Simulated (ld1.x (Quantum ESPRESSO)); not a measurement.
**An ultrasoft potential for Mn, from input to tests**

Task: generate the file, and judge it by its errors in other configurations, its logarithmic derivatives, its ghosts and its cutoff.

Method: ld1.x (Quantum ESPRESSO) 7.5, PBE, scalar-relativistic.

## (1) Settings

The settings as typed:

* element: manganese (Mn, Z = 25)
* type: ultrasoft
* frozen core: [Ne]
* valence charge: 15
* reference configuration: 3s2 3p6 3d5 4s1.5 4p0.5
* partial waves: 3s (bound): rcut 1.20, rcutus 1.55 bohr; 4s (bound): rcut 1.20, rcutus 1.55 bohr; 3p (bound): rcut 1.40, rcutus 1.60 bohr; 4p (bound): rcut 1.40, rcutus 1.60 bohr; 3d (bound): rcut 1.70, rcutus 1.80 bohr; 3d channel at 4.6 Ry: rcut 1.70, rcutus 1.80 bohr
* local potential: all-electron potential smoothed inside 1.20 bohr (lloc = -1)
* core correction: Bessel-smoothed model core inside 0.85 bohr
* augmentation charge: PSQ, inside the norm-conserving radii

The nodes and maxima of the atom's own shells, from an earlier all-electron run, set the scale for the radii.

All-electron outer shells of the reference configuration (PBE, scalar-relativistic, ld1.x):

```
shell  level (eV)  outermost node (bohr)  outermost maximum (bohr)
   2s     -744.76                   0.08                      0.23
   2p     -631.00                      –                      0.19
   3s      -86.73                   0.34                      0.74
   3p      -55.44                   0.31                      0.75
   3d       -7.59                      –                      0.76
   4s       -5.63                   1.05                      2.47
   4p       -1.77                   1.16                      3.34
```

## (2) Generating the potential

Mn.in

```
 &input
   title='Mn', zed=25., rel=1, dft='PBE', iswitch=3,
   config='[Ar] 3d5 4s1.5 4p0.5',
   nld=3, rlderiv=1.95, eminld=-8.0, emaxld=5.0, deld=0.04
 /
 &inputp
   pseudotype=3, tm=.true., lloc=-1, rcloc=1.20,
   nlcc=.true., new_core_ps=.true., rcore=0.85,
   which_augfun='PSQ', rmatch_augfun_nc=.true.,
   file_pseudopw='Mn.UPF', file_wfcaegen='ae.wfc', file_wfcncgen='nc.wfc', file_beta='beta', file_chi='chi', file_wfcusgen='us.wfc'
 /
6
3S  1  0   2.00   0.00  1.20  1.55  0.0
4S  2  0   1.50   0.00  1.20  1.55  0.0
3P  2  1   6.00   0.00  1.40  1.60  0.0
4P  3  1   0.50   0.00  1.40  1.60  0.0
3D  3  2   5.00   0.00  1.70  1.80  0.0
3D  3  2   0.00   4.60  1.70  1.80  0.0
 &test
   configts(1)='3s2 3p6 3d5 4s1.5 4p0.5'
 /
```

Launch:

```bash
$ ld1.x < Mn.in > Mn.out
```

What the program wrote to Mn.out (without the banner and most projector matrices):

```text
     Program LD1 v.7.5
     --------------------------- All-electron run ----------------------------

     Mn
     scalar relativistic calculation

     atomic number is 25.00
     dft =PBE   lsd =0 sic =0 latt =0  beta=0.20 tr2=1.0E-14
     Exchange-correlation= PBE
                           (   1   4   3   4   0   0   0)
     mesh =1187 r(mesh) = 100.09544 a.u. xmin = -7.00 dx = 0.01250
     1 Ry =  13.60569312 eV, c = 137.03599908

     n l     nl                  e(Ry)          e(Ha)          e(eV)
     1 0     1S 1( 2.00)      -472.6258      -236.3129     -6430.4020
     2 0     2S 1( 2.00)       -54.7385       -27.3693      -744.7558
     2 1     2P 1( 6.00)       -46.3776       -23.1888      -630.9991
     3 0     3S 1( 2.00)        -6.3743        -3.1871       -86.7261
     3 1     3P 1( 6.00)        -4.0749        -2.0375       -55.4424
     3 2     3D 1( 5.00)        -0.5577        -0.2788        -7.5874
     4 0     4S 1( 1.50)        -0.4139        -0.2070        -5.6315
     4 1     4P 1( 0.50)        -0.1302        -0.0651        -1.7716

     final scf error:  4.3E-15 reached in  27 iterations

     Etot =   -2316.454680 Ry,   -1158.227340 Ha,  -31516.971508 eV

     Ekin =    2342.020502 Ry,    1171.010251 Ha,   31864.812244 eV
     Encl =   -5528.285436 Ry,   -2764.142718 Ha,  -75216.155139 eV
     Eh   =     973.604001 Ry,     486.802000 Ha,   13246.557261 eV
     Exc  =    -103.793747 Ry,     -51.896874 Ha,   -1412.185874 eV

     normalization and overlap integrals

     s(1S/1S) =  1.000000  <r> =   0.0609  <r2> =    0.0050  r(max) =   0.0400
     s(2S/2S) =  1.000000  <r> =   0.2794  <r2> =    0.0922  r(max) =   0.2331
     s(2P/2P) =  1.000000  <r> =   0.2471  <r2> =    0.0751  r(max) =   0.1885
     s(3S/3S) =  1.000000  <r> =   0.8516  <r2> =    0.8372  r(max) =   0.7361
     s(3P/3P) =  1.000000  <r> =   0.9042  <r2> =    0.9647  r(max) =   0.7547
     s(3D/3D) =  1.000000  <r> =   1.2138  <r2> =    1.9856  r(max) =   0.7642
     s(4S/4S) =  1.000000  <r> =   3.0507  <r2> =   10.8070  r(max) =   2.4747
     s(4P/4P) =  1.000000  <r> =   4.4028  <r2> =   23.2315  r(max) =   3.3405

     ------------------------ End of All-electron run ------------------------

     --------------------- Generating US pseudopotential ---------------------

      Generating local potential from pseudized AE potential:
      Matching radius rcloc =   1.2000

      Local pseudo, rcloc= 1.199 Estimated cut-off energy=    17.23 Ry

      Computing core charge for nlcc:

       r > 0.86 : true rho core
      Core charge pseudized with two Bessel functions
      Integrated core pseudo-charge :   0.40
      Wfc-us  3S rcutus= 1.539  Estimated cut-off energy=    23.34 Ry
      Wfc-us  4S rcutus= 1.539  Estimated cut-off energy=    48.13 Ry
      Wfc-us  3P rcutus= 1.618  Estimated cut-off energy=    32.61 Ry
      Wfc-us  4P rcutus= 1.618  Estimated cut-off energy=    61.68 Ry
      Wfc-us  3D rcutus= 1.788  Estimated cut-off energy=    36.46 Ry
      Wfc-us  3D rcutus= 1.788  Estimated cut-off energy=    34.82 Ry

     Q pseudized with Bessel functions
     Expected ecutrho=     220.3305 due to l1=  1   l2=  2

     ------------------- End of pseudopotential generation -------------------

     [... the all-electron block is printed once more ...]


     Computing logarithmic derivative in   1.93943
     Computing logarithmic derivative in   1.93943
     Computing the partial wave expansion
     R is outside the sphere for l=    0 j= 0.00
     R is outside the sphere for l=    0 j= 0.00
     R is outside the sphere for l=    1 j= 0.00
     R is outside the sphere for l=    1 j= 0.00
     R is outside the sphere for l=    2 j= 0.00
     R is outside the sphere for l=    2 j= 0.00

     ---------------------- Testing the pseudopotential ----------------------

     Mn
     scalar relativistic calculation

     atomic number is 25.00   valence charge is 15.00
     dft =PBE   lsd =0 sic =0 latt =0  beta=0.20 tr2=1.0E-14
     mesh =1187 r(mesh) = 100.09544 xmin = -7.00 dx = 0.01250

     n l     nl             e AE (Ry)        e PS (Ry)    De AE-PS (Ry)
     1 0     3S   1( 2.00)       -6.37425       -6.37422       -0.00004
     2 1     3P   1( 6.00)       -4.07494       -4.07490       -0.00003
     3 2     3D   1( 5.00)       -0.55766       -0.55764       -0.00003
     2 0     4S   1( 1.50)       -0.41391       -0.41390       -0.00001
     3 1     4P   1( 0.50)       -0.13021       -0.13021       -0.00000

     eps = 6.7E-17  iter =  6

     Etot =   -2316.454680 Ry,   -1158.227340 Ha,  -31516.971508 eV
     Etotps =  -211.191681 Ry,    -105.595840 Ha,   -2873.409196 eV

     Ekin =      44.026532 Ry,      22.013266 Ha,     599.011484 eV
     Encl =    -459.940817 Ry,    -229.970409 Ha,   -6257.813612 eV
     Ehrt =     176.427422 Ry,      88.213711 Ha,    2400.417364 eV
     Ecxc =     -23.687136 Ry,     -11.843568 Ha,    -322.279898 eV
     (Ecc =      -0.523008 Ry,      -0.261504 Ha,      -7.115884 eV)
     Epseu=      51.982318 Ry,      25.991159 Ha,     707.255467 eV

     ---------------------- End of pseudopotential test ----------------------
```

Run time: 1.6 s. Hardware: 1 thread of Neoverse-V1, shared host. This counts the later configuration tests of the new file too.

Partial waves on a coarse radial grid (AE all-electron, PS pseudo):

```
r (bohr)    4s AE    4s PS
   0.090  -0.0291   0.1946
   0.180  -0.1650   0.3704
   0.270  -0.0996   0.5114
   0.360   0.0425   0.6057
   0.450   0.1704   0.6476
   0.540   0.2493   0.6375
   0.630   0.2751   0.5813
   0.720   0.2568   0.4894
   0.810   0.2071   0.3745
   0.900   0.1377   0.2492
   0.990   0.0579   0.1247
   1.080  -0.0255   0.0090
   1.170  -0.1078  -0.0936
   1.260  -0.1860  -0.1821
   1.350  -0.2583  -0.2579
   1.440  -0.3237  -0.3238
   1.530  -0.3818  -0.3818
   1.620  -0.4326  -0.4326
   1.710  -0.4763  -0.4763
   1.800  -0.5132  -0.5132
   1.890  -0.5439  -0.5439
   1.980  -0.5689  -0.5689
   2.070  -0.5887  -0.5887
   2.160  -0.6037  -0.6037
   2.250  -0.6144  -0.6144
   2.340  -0.6213  -0.6213
```

## (3) Transferability test

Mn.test.in

```
 &input
   title='Mn', zed=25., rel=1, dft='PBE', iswitch=2,
   config='[Ar] 3d5 4s1.5 4p0.5'
 /
 &test
   file_pseudo='Mn.UPF', nconf=8,
   configts(1)='3s2 3p6 3d5 4s1.5 4p0.5',
   configts(2)='3s2 3p6 3d5 4s2 4p0',
   configts(3)='3s2 3p6 3d5 4s1 4p0',
   configts(4)='3s2 3p6 3d5 4s0 4p0',
   configts(5)='3s2 3p6 3d5 4s0 4p1',
   configts(6)='3s2 3p6 3d3 4s0 4p0',
   configts(7)='3s2 3p6 3d4 4s0 4p0',
   configts(8)='3s2 3p6 3d6 4s0 4p0'
 /
```

Launch:

```bash
$ ld1.x < Mn.test.in > Mn.test.out
```

Mn.test.out, the pseudopotential blocks:

```text
     ---------------------- Testing the pseudopotential ----------------------

     Mn
     scalar relativistic calculation

     atomic number is 25.00   valence charge is 15.00
     dft =PBE   lsd =0 sic =0 latt =0  beta=0.20 tr2=1.0E-14
     mesh =1187 r(mesh) = 100.09544 xmin = -7.00 dx = 0.01250

     n l     nl             e AE (Ry)        e PS (Ry)    De AE-PS (Ry)
     1 0     3S   1( 2.00)       -6.37425       -6.37422       -0.00004
     2 1     3P   1( 6.00)       -4.07494       -4.07490       -0.00003
     3 2     3D   1( 5.00)       -0.55766       -0.55764       -0.00003
     2 0     4S   1( 1.50)       -0.41391       -0.41390       -0.00001
     3 1     4P   1( 0.50)       -0.13021       -0.13021       -0.00000

     eps = 6.7E-17  iter =  6

     Etot =   -2316.454680 Ry,   -1158.227340 Ha,  -31516.971508 eV
     Etotps =  -211.191681 Ry,    -105.595840 Ha,   -2873.409196 eV

     Ekin =      44.026532 Ry,      22.013266 Ha,     599.011484 eV
     Encl =    -459.940817 Ry,    -229.970409 Ha,   -6257.813612 eV
     Ehrt =     176.427422 Ry,      88.213711 Ha,    2400.417364 eV
     Ecxc =     -23.687136 Ry,     -11.843568 Ha,    -322.279898 eV
     (Ecc =      -0.523008 Ry,      -0.261504 Ha,      -7.115884 eV)
     Epseu=      51.982318 Ry,      25.991159 Ha,     707.255467 eV

     ---------------------- End of pseudopotential test ----------------------

     ---------------------- Testing the pseudopotential ----------------------

     Mn
     [...]
     n l     nl             e AE (Ry)        e PS (Ry)    De AE-PS (Ry)
     1 0     3S   1( 2.00)       -6.31200       -6.31122       -0.00079
     2 1     3P   1( 6.00)       -4.01252       -4.01165       -0.00087
     3 2     3D   1( 5.00)       -0.49765       -0.49699       -0.00067
     2 0     4S   1( 2.00)       -0.37535       -0.37544        0.00009
     3 1     4P   1( 0.00)       -0.10072       -0.10106        0.00034

     eps = 9.8E-15  iter = 10

     Etot =   -2316.594182 Ry,   -1158.297091 Ha,  -31518.869530 eV
     Etotps =  -211.331133 Ry,    -105.665566 Ha,   -2875.306539 eV
     dEtot_ae =      -0.139502 Ry
     dEtot_ps =      -0.139452 Ry,   Delta E=      -0.000050 Ry

     [...]
     ---------------------- End of pseudopotential test ----------------------

     ---------------------- Testing the pseudopotential ----------------------

     Mn
     [...]
     n l     nl             e AE (Ry)        e PS (Ry)    De AE-PS (Ry)
     1 0     3S   1( 2.00)       -6.91644       -6.91378       -0.00266
     2 1     3P   1( 6.00)       -4.61791       -4.61503       -0.00288
     3 2     3D   1( 5.00)       -1.09569       -1.09362       -0.00207
     2 0     4S   1( 1.00)       -0.87298       -0.87319        0.00021
     3 1     4P   1( 0.00)       -0.52869       -0.53021        0.00152

     eps = 4.5E-15  iter =  7

     Etot =   -2315.975618 Ry,   -1157.987809 Ha,  -31510.453542 eV
     Etotps =  -210.712350 Ry,    -105.356175 Ha,   -2866.887567 eV
     dEtot_ae =       0.479062 Ry
     dEtot_ps =       0.479331 Ry,   Delta E=      -0.000269 Ry

     [...]
     ---------------------- End of pseudopotential test ----------------------

     ---------------------- Testing the pseudopotential ----------------------

     Mn
     [...]
     n l     nl             e AE (Ry)        e PS (Ry)    De AE-PS (Ry)
     1 0     3S   1( 2.00)       -7.62193       -7.61716       -0.00477
     2 1     3P   1( 6.00)       -5.32345       -5.31829       -0.00516  !
     3 2     3D   1( 5.00)       -1.78734       -1.78358       -0.00376
     2 0     4S   1( 0.00)       -1.42860       -1.42870        0.00010
     3 1     4P   1( 0.00)       -1.02115       -1.02692        0.00577  !

     eps = 1.1E-16  iter =  9

     Etot =   -2314.829120 Ry,   -1157.414560 Ha,  -31494.854637 eV
     Etotps =  -209.565590 Ry,    -104.782795 Ha,   -2851.285106 eV
     dEtot_ae =       1.625560 Ry
     dEtot_ps =       1.626091 Ry,   Delta E=      -0.000531 Ry

     [...]
     ---------------------- End of pseudopotential test ----------------------

     ---------------------- Testing the pseudopotential ----------------------

     Mn
     [...]
     n l     nl             e AE (Ry)        e PS (Ry)    De AE-PS (Ry)
     1 0     3S   1( 2.00)       -7.02012       -7.01529       -0.00483
     2 1     3P   1( 6.00)       -4.72143       -4.71694       -0.00450
     3 2     3D   1( 5.00)       -1.19349       -1.18976       -0.00374
     2 0     4S   1( 0.00)       -0.93310       -0.93144       -0.00166
     3 1     4P   1( 1.00)       -0.58061       -0.57933       -0.00129

     eps = 2.5E-15  iter = 16

     Etot =   -2315.627226 Ry,   -1157.813613 Ha,  -31505.713420 eV
     Etotps =  -210.364767 Ry,    -105.182384 Ha,   -2862.158469 eV
     dEtot_ae =       0.827454 Ry
     dEtot_ps =       0.826913 Ry,   Delta E=       0.000541 Ry

     [...]
     ---------------------- End of pseudopotential test ----------------------

     ---------------------- Testing the pseudopotential ----------------------

     Mn
     [...]
     n l     nl             e AE (Ry)        e PS (Ry)    De AE-PS (Ry)
     1 0     3S   1( 2.00)      -10.47410      -10.58792        0.11382  !
     2 1     3P   1( 6.00)       -8.13237       -8.23336        0.10099  !
     3 2     3D   1( 3.00)       -4.46327       -4.56587        0.10260  !
     2 0     4S   1( 0.00)       -3.10609       -3.11861        0.01252  !
     3 1     4P   1( 0.00)       -2.53034       -2.70236        0.17202  !

     eps = 9.7E-16  iter =  9

     Etot =   -2308.708065 Ry,   -1154.354033 Ha,  -31411.573444 eV
     Etotps =  -203.374139 Ry,    -101.687069 Ha,   -2767.046123 eV
     dEtot_ae =       7.746615 Ry
     dEtot_ps =       7.817542 Ry,   Delta E=      -0.070927 Ry

     [...]
     ---------------------- End of pseudopotential test ----------------------

     ---------------------- Testing the pseudopotential ----------------------

     Mn
     [...]
     n l     nl             e AE (Ry)        e PS (Ry)    De AE-PS (Ry)
     1 0     3S   1( 2.00)       -8.95436       -8.98653        0.03217  !
     2 1     3P   1( 6.00)       -6.63637       -6.66690        0.03053  !
     3 2     3D   1( 4.00)       -3.02839       -3.05632        0.02793  !
     2 0     4S   1( 0.00)       -2.21721       -2.21886        0.00165
     3 1     4P   1( 0.00)       -1.72124       -1.76098        0.03974  !

     eps = 2.5E-16  iter =  9

     Etot =   -2312.438988 Ry,   -1156.219494 Ha,  -31462.335241 eV
     Etotps =  -207.166566 Ry,    -103.583283 Ha,   -2818.644721 eV
     dEtot_ae =       4.015692 Ry
     dEtot_ps =       4.025115 Ry,   Delta E=      -0.009423 Ry

     [...]
     ---------------------- End of pseudopotential test ----------------------

     ---------------------- Testing the pseudopotential ----------------------

     Mn
     [...]
     n l     nl             e AE (Ry)        e PS (Ry)    De AE-PS (Ry)
     1 0     3S   1( 2.00)       -6.53895       -6.52954       -0.00941  !
     2 1     3P   1( 6.00)       -4.25272       -4.24184       -0.01088  !
     3 2     3D   1( 6.00)       -0.78680       -0.78144       -0.00536  !
     2 0     4S   1( 0.00)       -0.76259       -0.76577        0.00318
     3 1     4P   1( 0.00)       -0.45155       -0.45877        0.00722  !

     eps = 2.2E-15  iter = 13

     Etot =   -2316.093436 Ry,   -1158.046718 Ha,  -31512.056536 eV
     Etotps =  -210.823661 Ry,    -105.411830 Ha,   -2868.402031 eV
     dEtot_ae =       0.361244 Ry
     dEtot_ps =       0.368020 Ry,   Delta E=      -0.006776 Ry

     [...]
     ---------------------- End of pseudopotential test ----------------------
```

Excitation and ionisation energies from 3s2 3p6 3d5 4s1.5 4p0.5, with the error of the potential.

```csv
valence configuration,charge,ΔE all-electron (eV),error AE − PS (meV)
3s2 3p6 3d5 4s2 4p0,0,-1.898,-0.7
3s2 3p6 3d5 4s1 4p0,+1,6.518,-3.7
3s2 3p6 3d5 4s0 4p0,+2,22.117,-7.2
3s2 3p6 3d5 4s0 4p1,+1,11.258,+7.4
3s2 3p6 3d3 4s0 4p0,+4,105.398,-965
3s2 3p6 3d4 4s0 4p0,+3,54.636,-128
3s2 3p6 3d6 4s0 4p0,+1,4.915,-92
```

## (4) Logarithmic derivatives

Taken from the files of the generation run. The phase is arctan(r·u′/u) with u = r·R, unwrapped, with energies in Ry. A pole is an energy at which the radial function vanishes at the test radius. The pseudo phase is shifted by a multiple of π to meet the all-electron one at the reference energy. Levels narrower than the energy grid can be missing from the poles. Left out: p, where the overlap operator is not positive , so their phases aren't trusted. The last column is the largest difference on the grid between −1 and +1 Ry.

```tsv
channel	radius (bohr)	reference (Ry)	poles AE	poles PS	window around the reference with phases within 0.05 rad (Ry)	largest difference near zero (rad)
s	1.94	-0.41	-6.25	-6.25	the whole range	0.002
d	1.94	-0.56	-0.01	-0.01	the whole range	0.002
```

Phases (rad) along the scan:

```
E (Ry)    d AE    d PS    s AE    s PS
 -8.00   1.389   1.389   1.345   1.345
 -7.52   1.383   1.383   1.323   1.323
 -7.04   1.377   1.376   1.273   1.273
 -6.56   1.370   1.369   0.776   0.777
 -6.08   1.362   1.361  -1.669  -1.668
 -5.60   1.353   1.352  -1.748  -1.748
 -5.12   1.342   1.341  -1.781  -1.781
 -4.64   1.330   1.329  -1.805  -1.805
 -4.16   1.315   1.314  -1.828  -1.828
 -3.68   1.297   1.296  -1.852  -1.852
 -3.20   1.274   1.273  -1.880  -1.880
 -2.72   1.242   1.241  -1.914  -1.914
 -2.24   1.195   1.194  -1.956  -1.956
 -1.76   1.113   1.111  -2.013  -2.013
 -1.28   0.916   0.913  -2.093  -2.093
 -0.80  -0.036  -0.038  -2.213  -2.213
 -0.32  -1.364  -1.364  -2.410  -2.410
  0.16  -1.635  -1.636  -2.749  -2.749
  0.64  -1.751  -1.753  -3.271  -3.270
  1.12  -1.836  -1.838  -3.787  -3.785
  1.60  -1.921  -1.924  -4.118  -4.116
  2.08  -2.028  -2.031  -4.310  -4.308
  2.56  -2.186  -2.190  -4.429  -4.427
  3.04  -2.458  -2.462  -4.508  -4.506
  3.52  -2.950  -2.954  -4.565  -4.562
  4.00  -3.587  -3.588  -4.608  -4.605
  4.48  -4.031  -4.031  -4.643  -4.639
  4.96  -4.270  -4.271  -4.671  -4.668
```

## (5) Plane-wave convergence, by spherical Bessel functions

A separate test, outside the generator: the pseudo-atom's Hamiltonian at the reference potential is diagonalised in spherical Bessel functions j_l(qr) that vanish at 20 bohr, with q² up to the cutoff.

No cutoffs are read. The overlap operator is not positive in p (lowest eigenvalue -7.118), so the test is not defined there. The ghost test is not conclusive.

## (6) Outcome

```
                                                quantity                              value
                                                 cutoffs                     not determined
                                            bound ghosts                     not determined
                            largest test error (AE − PS)  -965 meV, for 3s2 3p6 3d3 4s0 4p0
largest phase difference near zero energy, channels read                          0.002 rad
         lowest eigenvalue of the overlap (Bessel basis)                         -7.118 (p)
               density cutoff estimated by the generator                             220 Ry
```

The overlap operator is not positive definite in p, so a plane-wave run would break down once the basis is large enough. By total energies transferability is poor: the largest error is 965 meV on 105.4 eV, for 3s2 3p6 3d3 4s0 4p0. That test lies far up in energy; among those under 40 eV, nearer to bonding, the largest error is 92 meV. No cutoffs are read. Ghosts could not be judged. Near zero energy the phases of the channels with partial waves that could be evaluated agree within 0.002 rad. All of this concerns the isolated atom, not yet a solid.
